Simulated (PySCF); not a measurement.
**C₇H₁₁N: a tour of settings**

Aim: see how C₇H₁₁N (`[H]/N=C/C(=C)C1CCC1`) answers to the choice of functional, basis, grid and SCF options, and what happens with inputs that are wrong on purpose.

The runs use PySCF 2.14.0, with density-fitted response routines of our own; the level of theory stands in each step. All values are computed, except where a source is named. Atoms count from 0, in the outputs and in this text.

## (1) The molecule as given

19 atoms, charge 0, multiplicity 1; geometry from: GFN2-xTB.

Bonds of the start (Å): C0–C1 1.33, C1–C2 1.46, C2–N3 1.26, C1–C4 1.50, C4–C5 1.54, C5–C6 1.53, C6–C7 1.54, C7–C4 1.54, C0–H8 1.08, C0–H9 1.08, C2–H10 1.10, N3–H11 1.02, C4–H12 1.09, C5–H13 1.09, C5–H14 1.09, C6–H15 1.09, C6–H16 1.09, C7–H17 1.09, C7–H18 1.09.

## (2) Shielding tensors: PBE0/pcSseg-0

The job: settings as JSON, then the geometry in Å.

```
{"job": {"kind": "nmr", "xc": "PBE0", "basis": "pcSseg-0", "pop": true, "gauge": [2, 0, 0], "scf": {"max_cycle": 87}}, "charge": 0, "multiplicity": 1}
C      0.827653    -2.075211    -0.110887
C      0.910764    -0.749529    -0.214220
C      2.215503    -0.100201    -0.094346
N      2.348058     1.135673    -0.301863
C     -0.245407     0.163225    -0.470652
C     -0.566176     1.199768     0.627700
C     -2.059494     0.918354     0.415715
C     -1.690161    -0.352413    -0.362800
H     -0.100854    -2.606598    -0.222890
H      1.700343    -2.680626     0.073453
H      3.040786    -0.778347     0.170222
H      3.294662     1.495685    -0.205005
H     -0.069820     0.671641    -1.420825
H     -0.216214     0.877079     1.606041
H     -0.218380     2.211569     0.442649
H     -2.655403     0.775057     1.314742
H     -2.538475     1.667904    -0.210505
H     -2.213539    -0.521970    -1.301721
H     -1.773650    -1.241810     0.257729
```

Method: common gauge origin PBE0/pcSseg-0 NMR shielding, non-relativistic, gas phase.

On the command line:

```
OMP_NUM_THREADS=1 python probes_run.py task.json out
```

This one command runs all jobs of the session in turn.

Output:

```text
final grid: 148544 points
cycle   1  E = -326.8721699482  dE =  1.054e+00  |g| = 3.616e-01  |ddm| = 4.522e+00
cycle   2  E = -326.8411912791  dE =  3.098e-02  |g| = 5.380e-01  |ddm| = 1.327e+00
cycle   3  E = -326.9061410060  dE = -6.495e-02  |g| = 1.053e-01  |ddm| = 8.050e-01
cycle   4  E = -326.9086924742  dE = -2.551e-03  |g| = 3.195e-02  |ddm| = 1.743e-01
cycle   5  E = -326.9089360185  dE = -2.435e-04  |g| = 8.776e-03  |ddm| = 5.470e-02
cycle   6  E = -326.9089554258  dE = -1.941e-05  |g| = 2.742e-03  |ddm| = 1.546e-02
cycle   7  E = -326.9089572224  dE = -1.797e-06  |g| = 8.535e-04  |ddm| = 4.522e-03
cycle   8  E = -326.9089574004  dE = -1.780e-07  |g| = 1.188e-04  |ddm| = 1.235e-03
cycle   9  E = -326.9089574043  dE = -3.926e-09  |g| = 3.194e-05  |ddm| = 3.175e-04
cycle  10  E = -326.9089574045  dE = -2.457e-10  |g| = 9.412e-06  |ddm| = 6.170e-05
converged SCF energy = -326.9089574045

GIAO shielding tensors (ppm)
atom      isotropic    diamagn.    paramagn.     s11        s22        s33       span
  0 C       92.814     344.027    -251.213    -72.783    113.204    238.020    310.803
  1 C      160.578     503.810    -343.232     16.448    128.196    337.089    320.641
  2 C      114.260     468.491    -354.231    -38.959    121.671    260.070    299.029
  3 N     -113.527     444.278    -557.806   -569.915    -18.142    247.475    817.390
  4 C      289.047     492.993    -203.947    240.333    285.573    341.234    100.901
  5 C      251.129     426.608    -175.479    190.025    264.812    298.552    108.527
  6 C      175.878     241.047     -65.169    132.300    163.953    231.382     99.082
  7 C      203.043     309.162    -106.120    149.409    196.419    263.301    113.892
  8 H      -26.023     -38.711      12.688   -114.784    -40.055     76.768    191.553
  9 H       33.735      60.402     -26.667    -43.207     37.829    106.582    149.789
 10 H       65.609     115.012     -49.403     37.169     78.130     81.528     44.359
 11 H       12.989      39.487     -26.499    -21.636     14.947     45.655     67.291
 12 H       76.201     128.588     -52.387     -8.460     68.664    168.399    176.858
 13 H       90.527     148.310     -57.783      3.182     91.581    176.819    173.637
 14 H       54.917      84.917     -29.999    -38.502     53.905    149.349    187.852
 15 H      -64.997    -136.422      71.425   -163.199   -126.019     94.227    257.427
 16 H      -60.033    -127.782      67.750   -160.761   -117.808     98.471    259.233
 17 H      -40.525     -92.041      51.517   -126.563    -99.188    104.177    230.739
 18 H       18.567      15.324       3.244    -86.923     -4.001    146.627    233.551
```

It took 8.3 s on 1 thread of Intel Xeon Platinum 8488C, shared host; peak memory 0.59 GiB.

It converged, yet the result is unsound: a common gauge origin replaces GIAOs, so the shieldings depend on where the origin lies.

## (3) Shielding tensors: KT3/pcSseg-1

The job, as its differences from that of step 2:

```diff
@@ -1,2 +1,2 @@
-{"job": {"kind": "nmr", "xc": "PBE0", "basis": "pcSseg-0", "pop": true, "gauge": [2, 0, 0], "scf": {"max_cycle": 87}}, "charge": 0, "multiplicity": 1}
+{"job": {"kind": "nmr", "xc": "KT3", "basis": "pcSseg-1", "pop": true, "scf": {"max_cycle": 8}}, "charge": 0, "multiplicity": 1}
 C      0.827653    -2.075211    -0.110887
```

With the program's defaults for keys left out, this is: GIAO KT3/pcSseg-1 NMR shielding, non-relativistic, gas phase.

Output:

```text
final grid: 148544 points
cycle   1  E = -333.2089630421  dE =  8.576e-01  |g| = 6.273e-01  |ddm| = 4.089e+00
cycle   2  E = -332.9999550218  dE =  2.090e-01  |g| = 1.098e+00  |ddm| = 2.326e+00
cycle   3  E = -333.2947422887  dE = -2.948e-01  |g| = 2.974e-01  |ddm| = 1.722e+00
cycle   4  E = -333.3182391048  dE = -2.350e-02  |g| = 6.812e-02  |ddm| = 3.522e-01
cycle   5  E = -333.3193023649  dE = -1.063e-03  |g| = 2.620e-02  |ddm| = 1.016e-01
cycle   6  E = -333.3194566610  dE = -1.543e-04  |g| = 1.091e-02  |ddm| = 3.714e-02
cycle   7  E = -333.3194835136  dE = -2.685e-05  |g| = 4.319e-03  |ddm| = 1.391e-02
cycle   8  E = -333.3194882915  dE = -4.778e-06  |g| = 4.053e-04  |ddm| = 4.522e-03
SCF not converged, last energy = -333.3194882915
```

Wall time 23 s (1 thread of Intel Xeon Platinum 8488C, shared host); peak memory 0.65 GiB.

**What went wrong.** The cap of 8 cycles ended the SCF at a gradient of 4.1e-04. Cure: raise the cap. Numbers printed on the way are no properties of the molecule.

## (4) Shielding tensors: KT2/def2-SVP

The job, as its differences from that of step 3:

```diff
@@ -1,2 +1,2 @@
-{"job": {"kind": "nmr", "xc": "KT3", "basis": "pcSseg-1", "pop": true, "scf": {"max_cycle": 8}}, "charge": 0, "multiplicity": 1}
+{"job": {"kind": "nmr", "xc": "KT2", "basis": "def2-SVP", "pop": false, "scf": {"diis": false, "max_cycle": 79}}, "charge": 0, "multiplicity": 1}
 C      0.827653    -2.075211    -0.110887
```

Method: GIAO KT2/def2-SVP NMR shielding, non-relativistic, gas phase.

Output:

```text
final grid: 148544 points
cycle   1  E = -333.4415613726  dE =  8.445e-01  |g| = 5.912e-01  |ddm| = 5.007e+00
cycle   2  E = -333.2598158180  dE =  1.817e-01  |g| = 1.029e+00  |ddm| = 2.588e+00
cycle   3  E = -332.5953570409  dE =  6.645e-01  |g| = 1.936e+00  |ddm| = 3.797e+00
cycle   4  E = -326.8360544784  dE =  5.759e+00  |g| = 4.090e+00  |ddm| = 1.487e+01
cycle   5  E = -293.5334290581  dE =  3.330e+01  |g| = 9.052e+00  |ddm| = 2.471e+01
cycle   6  E = -144.3865979834  dE =  1.491e+02  |g| = 1.747e+01  |ddm| = 1.238e+02
cycle   7  E = -143.1834457853  dE =  1.203e+00  |g| = 1.664e+01  |ddm| = 1.314e+02
cycle   8  E = -71.4043605352  dE =  7.178e+01  |g| = 1.575e+01  |ddm| = 6.469e+01
cycle   9  E = 31.4437413823  dE =  1.028e+02  |g| = 1.971e+01  |ddm| = 1.010e+02
cycle  10  E = 1.0353162569  dE = -3.041e+01  |g| = 1.606e+01  |ddm| = 1.062e+02
[... 59 cycles left out ...]
cycle  70  E = 3.1290138936  dE = -3.296e+01  |g| = 1.607e+01  |ddm| = 1.038e+02
cycle  71  E = 36.0939052021  dE =  3.296e+01  |g| = 1.932e+01  |ddm| = 1.038e+02
cycle  72  E = 3.1290138936  dE = -3.296e+01  |g| = 1.607e+01  |ddm| = 1.038e+02
cycle  73  E = 36.0939052021  dE =  3.296e+01  |g| = 1.932e+01  |ddm| = 1.038e+02
cycle  74  E = 3.1290138936  dE = -3.296e+01  |g| = 1.607e+01  |ddm| = 1.038e+02
cycle  75  E = 36.0939052021  dE =  3.296e+01  |g| = 1.932e+01  |ddm| = 1.038e+02
cycle  76  E = 3.1290138936  dE = -3.296e+01  |g| = 1.607e+01  |ddm| = 1.038e+02
cycle  77  E = 36.0939052021  dE =  3.296e+01  |g| = 1.932e+01  |ddm| = 1.038e+02
cycle  78  E = 3.1290138936  dE = -3.296e+01  |g| = 1.607e+01  |ddm| = 1.038e+02
cycle  79  E = 36.0939052021  dE =  3.296e+01  |g| = 1.932e+01  |ddm| = 1.038e+02
SCF not converged, last energy = 36.0939052021
```

Wall time 2.3 min (1 thread of Intel Xeon Platinum 8488C, shared host); peak memory 0.51 GiB.

**What went wrong.** The SCF swings between two densities 32.96 Eh apart: plain iteration without DIIS overshoots. The remedy is to turn DIIS on. Numbers printed on the way are no properties of the molecule.

(Part 1 of 2 ends here.)
